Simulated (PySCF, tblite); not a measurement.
# CH₄OSn: diradical character

Wanted: diradical character for CH₄OSn (`C[O][SnH]`).

Computed with tblite 0.8.0 and PySCF 2.14.0 and routines of our own; the level stands in each step. Atoms count from 0.

2 further runs of the same task are left out: 2 for a known fault of the program.

## (1) The system as given

7 atoms, charge 0, high-spin multiplicity 3; geometry from: distance geometry.

## (2) Optimising the geometry with GFN2-xTB, multiplicity 3

The job: settings as JSON, then the geometry in Å.

```
{"job": {"kind": "relax", "method": "GFN2-xTB"}, "charge": 0, "multiplicity": 3}
Sn     1.653000     0.804500    -0.604600
O     -0.101100     1.130800     0.271700
C     -0.816100    -0.078400     0.295500
H      2.275200    -0.685300     0.089100
H     -0.701800    -0.622700    -0.676200
H     -1.875100     0.201000     0.430100
H     -0.434100    -0.749900     1.094000
```

Started as:

```bash
$ OMP_NUM_THREADS=1 python exch_run.py task.json out
```

One launch serves the whole session: the jobs run in the order shown.

Output:

```text
step      E/eV     max force
  0    -278.11266    2.165
  1    -278.25371    1.712
  2    -278.37088    0.969
  3    -278.42243    0.777
  4    -278.46305    0.504
  5    -278.47730    0.436
  6    -278.48562    0.357
  7    -278.49021    0.251
  8    -278.49388    0.163
  9    -278.49657    0.163
 10    -278.49990    0.212
 11    -278.50597    0.303
 12    -278.51664    0.501
 13    -278.52670    0.527
 14    -278.53798    0.374
 15    -278.55185    0.415
 16    -278.56443    0.529
 17    -278.58446    0.569
 18    -278.60821    0.597
 19    -278.63733    0.589
 20    -278.65933    0.363
 21    -278.64139    0.980
 22    -278.67754    0.249
 23    -278.68277    0.177
 24    -278.68917    0.118
 25    -278.69065    0.090
 26    -278.69141    0.115
 27    -278.69220    0.102
 28    -278.69276    0.065
 29    -278.69320    0.071
 30    -278.69362    0.072
 31    -278.69435    0.093
 32    -278.69543    0.114
 33    -278.69647    0.073
 34    -278.69690    0.041
 35    -278.69707    0.037
 36    -278.69726    0.037
 37    -278.69744    0.032
 38    -278.69752    0.018
```

Hardware: 1 thread of Arm Neoverse N1, shared host.

The steps of the relaxation: (not every step is listed)

```tsv
step	energy from step 0 (eV)	largest force (eV/Å)
0	0.0000	2.1654
1	-0.1411	1.7123
2	-0.2582	0.9694
3	-0.3098	0.7771
4	-0.3504	0.5038
5	-0.3646	0.4357
6	-0.3730	0.3567
7	-0.3775	0.2514
8	-0.3812	0.1626
10	-0.3872	0.2119
12	-0.4040	0.5006
14	-0.4253	0.3735
16	-0.4518	0.5289
18	-0.4955	0.5973
20	-0.5467	0.3634
22	-0.5649	0.2494
24	-0.5765	0.1183
26	-0.5788	0.1152
28	-0.5801	0.0655
30	-0.5810	0.0723
32	-0.5828	0.1138
33	-0.5838	0.0735
34	-0.5842	0.0410
35	-0.5844	0.0369
36	-0.5846	0.0369
37	-0.5848	0.0317
38	-0.5849	0.0177
```

Distances of close pairs at the start and the end, largest changes first:

```tsv
bond	before (Å)	after (Å)	change (Å)
Sn0–O1	1.988	2.177	+0.189
Sn0–H3	1.757	1.931	+0.173
O1–C2	1.405	1.357	-0.048
C2–H4	1.120	1.095	-0.025
C2–H6	1.111	1.098	-0.013
C2–H5	1.103	1.101	-0.003
```

The final coordinates are the input of the step that follows.

## (3) Relaxing the molecule at PBE0-D3(BJ)/def2-SVP, multiplicity 3

The job: settings as JSON, then the geometry in Å.

```
{"job": {"kind": "geom", "xc": "PBE0", "basis": "def2-SVP", "d3": "d3bj", "grid": 1, "mult": 3}, "charge": 0, "multiplicity": 3}
Sn     1.853401     1.114578    -0.879410
O      0.223950     0.551551     0.449145
C     -0.918694    -0.169511     0.319525
H      2.629974    -0.403994     0.025067
H     -0.952849    -0.786501    -0.584436
H     -1.784525     0.510426     0.310357
H     -1.044591    -0.806740     1.205197
```

Output:

```text
step   0  E = -329.72265597  max force = 0.025697
step   1  E = -329.72930210  max force = 0.006849
step   2  E = -329.73300677  max force = 0.011402
step   3  E = -329.73574128  max force = 0.014441
step   4  E = -329.73674188  max force = 0.002715
step   5  E = -329.73687056  max force = 0.000706
step   6  E = -329.73693068  max force = 0.000827
step   7  E = -329.73697515  max force = 0.000988
step   8  E = -329.73701107  max force = 0.000669
step   9  E = -329.73705079  max force = 0.000676
step  10  E = -329.73707760  max force = 0.000855
step  11  E = -329.73708942  max force = 0.000708
step  12  E = -329.73709312  max force = 0.000288
optimisation converged
```

Run time: 60 s. Hardware: 1 thread of Arm Neoverse N1, shared host; peak memory 0.31 GiB.

Relaxation path:

```tsv
step	energy from step 0 (eV)	largest force component (eV/Å)
0	0.0000	1.3214
1	-0.1809	0.3522
2	-0.2817	0.5863
3	-0.3561	0.7426
4	-0.3833	0.1396
5	-0.3868	0.0363
6	-0.3884	0.0425
7	-0.3896	0.0508
8	-0.3906	0.0344
9	-0.3917	0.0348
10	-0.3924	0.0440
11	-0.3928	0.0364
12	-0.3929	0.0148
```

Close pairs (by a distance rule), those that changed most:

```tsv
bond	before (Å)	after (Å)	change (Å)
Sn0–H3	1.931	1.754	-0.177
Sn0–O1	2.177	2.020	-0.156
O1–C2	1.357	1.393	+0.036
C2–H4	1.095	1.107	+0.012
C2–H6	1.098	1.105	+0.007
C2–H5	1.101	1.107	+0.006
```

The next job starts from the end point, and lists it.

```tsv
at the end point	value
point group (found at 0.08 Å tolerance)	C1
dipole moment (D)	n/a
⟨S²⟩	2.007
```

## (4) Optimising the geometry at PBE0-D3(BJ)/def2-SVP, multiplicity 1 (broken symmetry allowed)

The job: settings as JSON, then the geometry in Å.

```
{"job": {"kind": "geom", "xc": "PBE0", "basis": "def2-SVP", "d3": "d3bj", "grid": 1, "mult": 1, "from_first": true, "bs": true}, "charge": 0, "multiplicity": 1}
Sn     1.688836     0.902580    -0.632256
O      0.254141     0.404382     0.699927
C     -0.976116    -0.155830     0.363402
H      3.053870    -0.186139    -0.465686
H     -0.914370    -0.917746    -0.436969
H     -1.713834     0.607576     0.051103
H     -1.385862    -0.645016     1.265924
```

Output:

```text
step   0  E = -329.78437160  max force = 0.022516
step   1  E = -329.79165457  max force = 0.009512
step   2  E = -329.79571718  max force = 0.008703
step   3  E = -329.79928865  max force = 0.004773
step   4  E = -329.80039851  max force = 0.004712
step   5  E = -329.80150317  max force = 0.004441
step   6  E = -329.80193446  max force = 0.004376
step   7  E = -329.80227885  max force = 0.001477
step   8  E = -329.80240577  max force = 0.001538
step   9  E = -329.80256359  max force = 0.002634
step  10  E = -329.80287513  max force = 0.005158
step  11  E = -329.80317330  max force = 0.003754
step  12  E = -329.80336735  max force = 0.000865
step  13  E = -329.80339258  max force = 0.000370
step  14  E = -329.80339550  max force = 0.000075
optimisation converged
```

Run time: 68 s. Hardware: 1 thread of Arm Neoverse N1, shared host; peak memory 0.31 GiB.

Relaxation path:

```tsv
step	energy from step 0 (eV)	largest force component (eV/Å)
0	0.0000	1.1578
1	-0.1982	0.4891
2	-0.3087	0.4475
3	-0.4059	0.2454
4	-0.4361	0.2423
5	-0.4662	0.2284
6	-0.4779	0.2250
7	-0.4873	0.0760
8	-0.4907	0.0791
9	-0.4950	0.1354
10	-0.5035	0.2652
11	-0.5116	0.1930
12	-0.5169	0.0445
13	-0.5176	0.0190
14	-0.5177	0.0039
```

Close pairs (by a distance rule), those that changed most:

```tsv
bond	before (Å)	after (Å)	change (Å)
Sn0–H3	1.754	1.784	+0.030
Sn0–O1	2.020	2.004	-0.017
C2–H4	1.107	1.110	+0.004
O1–C2	1.393	1.392	-0.001
C2–H6	1.105	1.106	+0.001
C2–H5	1.107	1.106	-0.001
```

Final coordinates:

```tsv
atom	x (Å)	y (Å)	z (Å)
Sn0	1.7354	-0.1445	-0.9641
O1	0.3654	0.2478	0.4443
C2	-0.9763	-0.1093	0.3484
H3	3.0056	0.6394	0.0124
H4	-1.2357	-0.6452	-0.5888
H5	-1.6225	0.7868	0.4024
H6	-1.2653	-0.7652	1.1909
```

```tsv
at the end point	value
point group (found at 0.08 Å tolerance)	Cs
dipole moment (D)	n/a
⟨S²⟩	0.000
```

## (5) Diradical character: CASSCF and SC-NEVPT2/def2-SVP (2,2), geometry of multiplicity 3

The job: settings as JSON, then the geometry in Å.

```
{"job": {"kind": "cas", "basis": "def2-SVP", "active": "magnetic"}, "charge": 0, "high_spin_multiplicity": 3}
Sn     1.688836     0.902580    -0.632256
O      0.254141     0.404382     0.699927
C     -0.976116    -0.155830     0.363402
H      3.053870    -0.186139    -0.465686
H     -0.914370    -0.917746    -0.436969
H     -1.713834     0.607576     0.051103
H     -1.385862    -0.645016     1.265924
```

Method: CASSCF and SC-NEVPT2/def2-SVP spin states, gas phase.

Output:

```text
start orbitals: natural orbitals of the high-spin HF determinant (converged)
active space: 2 electrons in 2 orbitals, 19 closed; orbitals optimised for multiplicities 3 1
macro   0  E = -328.2632387001  dE =  0.000e+00  |g| = 1.060e-01
macro   1  E = -328.2651041888  dE = -1.865e-03  |g| = 3.621e-02
macro   2  E = -328.2654659221  dE = -3.617e-04  |g| = 2.642e-02
macro   3  E = -328.2655490924  dE = -8.317e-05  |g| = 9.301e-03
macro   4  E = -328.2655676856  dE = -1.859e-05  |g| = 2.953e-03
macro   5  E = -328.2655694958  dE = -1.810e-06  |g| = 7.742e-04
macro   6  E = -328.2655696296  dE = -1.339e-07  |g| = 2.746e-04
macro   7  E = -328.2655696531  dE = -2.347e-08  |g| = 9.607e-05
CASSCF converged, mean energy = -328.2655696531
2S+1 = 3  root 0  E(CAS) = -328.24182302  E(NEVPT2) = -328.65605000  occupations 1.000 1.000
2S+1 = 1  root 0  E(CAS) = -328.28931628  E(NEVPT2) = -328.70621831  occupations 1.927 0.073
2S+1 = 1  root 1  E(CAS) = -328.14589035  E(NEVPT2) = -328.60659187  occupations 1.006 0.994
2S+1 = 1  root 2  E(CAS) = -328.03292679  E(NEVPT2) = -328.48729550  occupations 1.927 0.073
D(spin-spin) = -0.1252 cm-1, E/D = 0.165
```

Run time: 2.4 s. Hardware: 1 thread of Arm Neoverse N1, shared host; peak memory 0.31 GiB.

From this job:

```tsv
quantity	value
low less high spin (NEVPT2)	-31.5 kcal/mol
diradical index y0	0.07
```

Mulliken spin populations of the high-spin state:

```tsv
atom	value (e)
Sn0	1.81
O1	0.07
C2	0.00
H3	0.12
H4	0.00
H5	0.00
H6	0.00
```

## (6) Diradical character: CASSCF and SC-NEVPT2/def2-SVP (2,2), geometry of multiplicity 3

The job, as its differences from that of step 5:

```diff
@@ -1,2 +1,2 @@
-{"job": {"kind": "cas", "basis": "def2-SVP", "active": "magnetic"}, "charge": 0, "high_spin_multiplicity": 3}
+{"job": {"kind": "cas", "basis": "def2-SVP", "active": "natural", "max": 4, "thr": 0.006, "orbitals": "high"}, "charge": 0, "high_spin_multiplicity": 3}
 Sn     1.688836     0.902580    -0.632256
```

With the program's defaults for keys left out, this is: CASSCF and SC-NEVPT2/def2-SVP spin states, gas phase.

Output:

```text
start orbitals: natural orbitals of the high-spin HF determinant (converged)
active space: 2 electrons in 2 orbitals, 19 closed; orbitals optimised for multiplicities 3
macro   0  E = -328.2432703098  dE =  0.000e+00  |g| = 2.401e-02
macro   1  E = -328.2435485189  dE = -2.782e-04  |g| = 1.309e-02
macro   2  E = -328.2437229461  dE = -1.744e-04  |g| = 7.380e-03
macro   3  E = -328.2437374009  dE = -1.445e-05  |g| = 4.110e-03
macro   4  E = -328.2437414560  dE = -4.055e-06  |g| = 2.463e-03
macro   5  E = -328.2437419949  dE = -5.389e-07  |g| = 6.641e-04
macro   6  E = -328.2437420902  dE = -9.532e-08  |g| = 2.725e-04
CASSCF converged, mean energy = -328.2437420902
2S+1 = 3  root 0  E(CAS) = -328.24374209  E(NEVPT2) = -328.65804910  occupations 1.000 1.000
2S+1 = 1  root 0  E(CAS) = -328.28326986  E(NEVPT2) = -328.70434401  occupations 1.934 0.066
2S+1 = 1  root 1  E(CAS) = -328.15796301  E(NEVPT2) = -328.61042238  occupations 1.005 0.995
2S+1 = 1  root 2  E(CAS) = -328.04361885  E(NEVPT2) = -328.49241483  occupations 1.934 0.066
D(spin-spin) = -0.1159 cm-1, E/D = 0.208
```

It took 1 s on 1 thread of Arm Neoverse N1, shared host; peak memory 0.31 GiB.

J and the spin gap of this run are not to be taken as properties: the orbitals were optimised for multiplicity 3 alone, so the other state lies too high.

## (7) Diradical character: HF/def2-SVP, geometry of multiplicity 3

The job: settings as JSON, then the geometry in Å.

```
{"job": {"kind": "bs", "xc": "HF", "basis": "def2-SVP", "rks": true, "grid": 1}, "charge": 0, "high_spin_multiplicity": 3}
Sn     1.688836     0.902580    -0.632256
O      0.254141     0.404382     0.699927
C     -0.976116    -0.155830     0.363402
H      3.053870    -0.186139    -0.465686
H     -0.914370    -0.917746    -0.436969
H     -1.713834     0.607576     0.051103
H     -1.385862    -0.645016     1.265924
```

Level: HF/def2-SVP high-spin, broken-symmetry and restricted single points, gas phase.

Output:

```text
high-spin state, multiplicity 3
final grid: 57952 points
cycle   1  E = -327.1568583907  dE = -2.221e+01  |g| = 1.300e+00  |ddm| = 4.578e+00
cycle   2  E = -327.7230019600  dE = -5.661e-01  |g| = 8.714e-01  |ddm| = 5.766e+00
cycle   3  E = -328.2230073561  dE = -5.000e-01  |g| = 1.066e-01  |ddm| = 4.593e+00
cycle   4  E = -328.2427758933  dE = -1.977e-02  |g| = 4.826e-02  |ddm| = 4.584e-01
cycle   5  E = -328.2463550645  dE = -3.579e-03  |g| = 2.030e-02  |ddm| = 1.494e-01
cycle   6  E = -328.2471583892  dE = -8.033e-04  |g| = 1.135e-02  |ddm| = 6.255e-02
cycle   7  E = -328.2473360481  dE = -1.777e-04  |g| = 5.708e-03  |ddm| = 2.052e-02
cycle   8  E = -328.2474412849  dE = -1.052e-04  |g| = 3.285e-03  |ddm| = 2.075e-02
cycle   9  E = -328.2474845059  dE = -4.322e-05  |g| = 1.757e-03  |ddm| = 1.475e-02
cycle  10  E = -328.2474993784  dE = -1.487e-05  |g| = 9.361e-04  |ddm| = 9.479e-03
cycle  11  E = -328.2475040555  dE = -4.677e-06  |g| = 4.476e-04  |ddm| = 6.054e-03
cycle  12  E = -328.2475050564  dE = -1.001e-06  |g| = 2.264e-04  |ddm| = 2.909e-03
cycle  13  E = -328.2475052823  dE = -2.259e-07  |g| = 1.064e-04  |ddm| = 1.325e-03
cycle  14  E = -328.2475053227  dE = -4.045e-08  |g| = 4.428e-05  |ddm| = 5.562e-04
cycle  15  E = -328.2475053282  dE = -5.478e-09  |g| = 1.402e-05  |ddm| = 2.011e-04
converged SCF energy = -328.2475053282

broken-symmetry state, M_S = 0, start: spins of the second site flipped
final grid: 28280 points
cycle   1  E = -328.2595475670  dE = -3.453e-02  |g| = 5.469e-02  |ddm| = 3.094e-01
cycle   2  E = -328.2708958466  dE = -1.135e-02  |g| = 3.368e-02  |ddm| = 1.662e-01
cycle   3  E = -328.2780459312  dE = -7.150e-03  |g| = 2.038e-02  |ddm| = 1.862e-01
cycle   4  E = -328.2798679633  dE = -1.822e-03  |g| = 1.344e-02  |ddm| = 8.520e-02
cycle   5  E = -328.2813789846  dE = -1.511e-03  |g| = 5.566e-03  |ddm| = 1.326e-01
cycle   6  E = -328.2816781323  dE = -2.991e-04  |g| = 3.158e-03  |ddm| = 6.156e-02
cycle   7  E = -328.2817787295  dE = -1.006e-04  |g| = 1.433e-03  |ddm| = 4.238e-02
cycle   8  E = -328.2818037850  dE = -2.506e-05  |g| = 5.835e-04  |ddm| = 2.628e-02
cycle   9  E = -328.2818067397  dE = -2.955e-06  |g| = 2.850e-04  |ddm| = 8.739e-03
cycle  10  E = -328.2818072719  dE = -5.322e-07  |g| = 1.467e-04  |ddm| = 5.002e-03
cycle  11  E = -328.2818073440  dE = -7.208e-08  |g| = 6.350e-05  |ddm| = 8.662e-04
cycle  12  E = -328.2818073671  dE = -2.310e-08  |g| = 2.374e-05  |ddm| = 7.971e-04
cycle  13  E = -328.2818073688  dE = -1.725e-09  |g| = 1.134e-05  |ddm| = 2.230e-04
converged SCF energy = -328.2818073688

<S^2> high spin = 2.0158, broken symmetry = 0.1811
E(HS) - E(BS) = 7528.43 cm-1
J_noodleman = -7528.43 cm-1
J_unprojected = -3764.21 cm-1
J_yamaguchi = -4103.43 cm-1

restricted closed-shell singlet
final grid: 28280 points
cycle   1  E = -328.2806011046  dE = -4.790e-03  |g| = 3.841e-02  |ddm| = 2.279e-01
cycle   2  E = -328.2810400288  dE = -4.389e-04  |g| = 2.403e-02  |ddm| = 6.428e-02
cycle   3  E = -328.2811824989  dE = -1.425e-04  |g| = 6.457e-03  |ddm| = 2.153e-02
cycle   4  E = -328.2812179751  dE = -3.548e-05  |g| = 1.479e-03  |ddm| = 1.846e-02
cycle   5  E = -328.2812204743  dE = -2.499e-06  |g| = 5.060e-04  |ddm| = 4.574e-03
cycle   6  E = -328.2812207931  dE = -3.188e-07  |g| = 1.450e-04  |ddm| = 1.723e-03
cycle   7  E = -328.2812208231  dE = -3.008e-08  |g| = 5.848e-05  |ddm| = 5.118e-04
cycle   8  E = -328.2812208285  dE = -5.333e-09  |g| = 1.961e-05  |ddm| = 2.374e-04
converged SCF energy = -328.2812208285
```

Wall time 1.5 s (1 thread of Arm Neoverse N1, shared host); peak memory 0.31 GiB.

J and the spin gap of this run are not to be taken as properties: the broken-symmetry state has ⟨S²⟩ 0.18 where antiparallel sites give about 1.0, so the electrons meant to stay apart are largely paired.

Key values:

```tsv
quantity	value
closed shell less high spin	-21.2 kcal/mol
```

## (8) Diradical character: BP86/def2-SVP, geometry of multiplicity 3

The job, as its differences from that of step 7:

```diff
@@ -1,2 +1,2 @@
-{"job": {"kind": "bs", "xc": "HF", "basis": "def2-SVP", "rks": true, "grid": 1}, "charge": 0, "high_spin_multiplicity": 3}
+{"job": {"kind": "bs", "xc": "BP86", "basis": "def2-SVP", "rks": true, "grid": 1}, "charge": 0, "high_spin_multiplicity": 3}
 Sn     1.688836     0.902580    -0.632256
```

Level: BP86/def2-SVP high-spin, broken-symmetry and restricted single points, gas phase.

Output:

```text
high-spin state, multiplicity 3
final grid: 28280 points
cycle   1  E = -329.9031871501  dE =  3.363e-02  |g| = 3.681e-01  |ddm| = 9.935e-01
cycle   2  E = -329.5563453646  dE =  3.468e-01  |g| = 9.611e-01  |ddm| = 1.249e+00
cycle   3  E = -329.9610008201  dE = -4.047e-01  |g| = 1.722e-01  |ddm| = 6.918e-01
cycle   4  E = -329.9804679448  dE = -1.947e-02  |g| = 4.458e-02  |ddm| = 3.611e-01
cycle   5  E = -329.9819226372  dE = -1.455e-03  |g| = 1.174e-02  |ddm| = 8.012e-02
cycle   6  E = -329.9819895234  dE = -6.689e-05  |g| = 3.082e-03  |ddm| = 1.418e-02
cycle   7  E = -329.9819928357  dE = -3.312e-06  |g| = 1.805e-03  |ddm| = 6.150e-03
cycle   8  E = -329.9819951470  dE = -2.311e-06  |g| = 3.901e-04  |ddm| = 3.116e-03
cycle   9  E = -329.9819953053  dE = -1.582e-07  |g| = 7.486e-05  |ddm| = 8.302e-04
cycle  10  E = -329.9819953085  dE = -3.254e-09  |g| = 1.983e-05  |ddm| = 1.345e-04
converged SCF energy = -329.9819953085

broken-symmetry state, M_S = 0, start: spins of the second site flipped
final grid: 28280 points
cycle   1  E = -330.0163927544  dE = -4.612e-02  |g| = 1.439e-01  |ddm| = 1.038e+00
cycle   2  E = -329.8665059783  dE =  1.499e-01  |g| = 5.827e-01  |ddm| = 7.081e-01
cycle   3  E = -330.0277960258  dE = -1.613e-01  |g| = 3.836e-02  |ddm| = 5.979e-01
cycle   4  E = -330.0290154147  dE = -1.219e-03  |g| = 1.994e-02  |ddm| = 1.160e-01
cycle   5  E = -330.0294108964  dE = -3.955e-04  |g| = 5.092e-03  |ddm| = 5.067e-02
cycle   6  E = -330.0294853553  dE = -7.446e-05  |g| = 2.200e-03  |ddm| = 2.831e-02
cycle   7  E = -330.0295189806  dE = -3.363e-05  |g| = 1.841e-03  |ddm| = 2.758e-02
cycle   8  E = -330.0295263224  dE = -7.342e-06  |g| = 5.860e-04  |ddm| = 1.337e-02
cycle   9  E = -330.0295269551  dE = -6.327e-07  |g| = 1.331e-04  |ddm| = 3.862e-03
cycle  10  E = -330.0295269849  dE = -2.982e-08  |g| = 6.318e-05  |ddm| = 9.693e-04
cycle  11  E = -330.0295269887  dE = -3.859e-09  |g| = 1.848e-05  |ddm| = 1.868e-04
converged SCF energy = -330.0295269887

<S^2> high spin = 2.0025, broken symmetry = 0.0000
E(HS) - E(BS) = 10432.00 cm-1
J_noodleman = -10432.00 cm-1
J_unprojected = -5216.00 cm-1
J_yamaguchi = -5209.54 cm-1

restricted closed-shell singlet
final grid: 28280 points
cycle   1  E = -329.7940014542  dE =  2.214e-01  |g| = 9.833e-01  |ddm| = 1.182e+00
cycle   2  E = -329.1032934705  dE =  6.907e-01  |g| = 2.039e+00  |ddm| = 2.482e+00
cycle   3  E = -330.0031262110  dE = -8.998e-01  |g| = 2.946e-01  |ddm| = 1.557e+00
cycle   4  E = -330.0273728650  dE = -2.425e-02  |g| = 8.767e-02  |ddm| = 5.162e-01
cycle   5  E = -330.0293544162  dE = -1.982e-03  |g| = 2.654e-02  |ddm| = 1.359e-01
cycle   6  E = -330.0295105305  dE = -1.561e-04  |g| = 7.802e-03  |ddm| = 3.072e-02
cycle   7  E = -330.0295260479  dE = -1.552e-05  |g| = 1.436e-03  |ddm| = 1.258e-02
cycle   8  E = -330.0295268221  dE = -7.741e-07  |g| = 5.214e-04  |ddm| = 4.350e-03
cycle   9  E = -330.0295269842  dE = -1.621e-07  |g| = 9.944e-05  |ddm| = 1.589e-03
cycle  10  E = -330.0295269885  dE = -4.326e-09  |g| = 3.386e-05  |ddm| = 2.965e-04
converged SCF energy = -330.0295269885
```

Run time: 11 s. Hardware: 1 thread of Arm Neoverse N1, shared host; peak memory 0.31 GiB.

The broken-symmetry state collapsed to a closed shell, so its J has no meaning.

Key values:

```tsv
quantity	value
closed shell less high spin	-29.8 kcal/mol
```

[end of part 1 of 3]
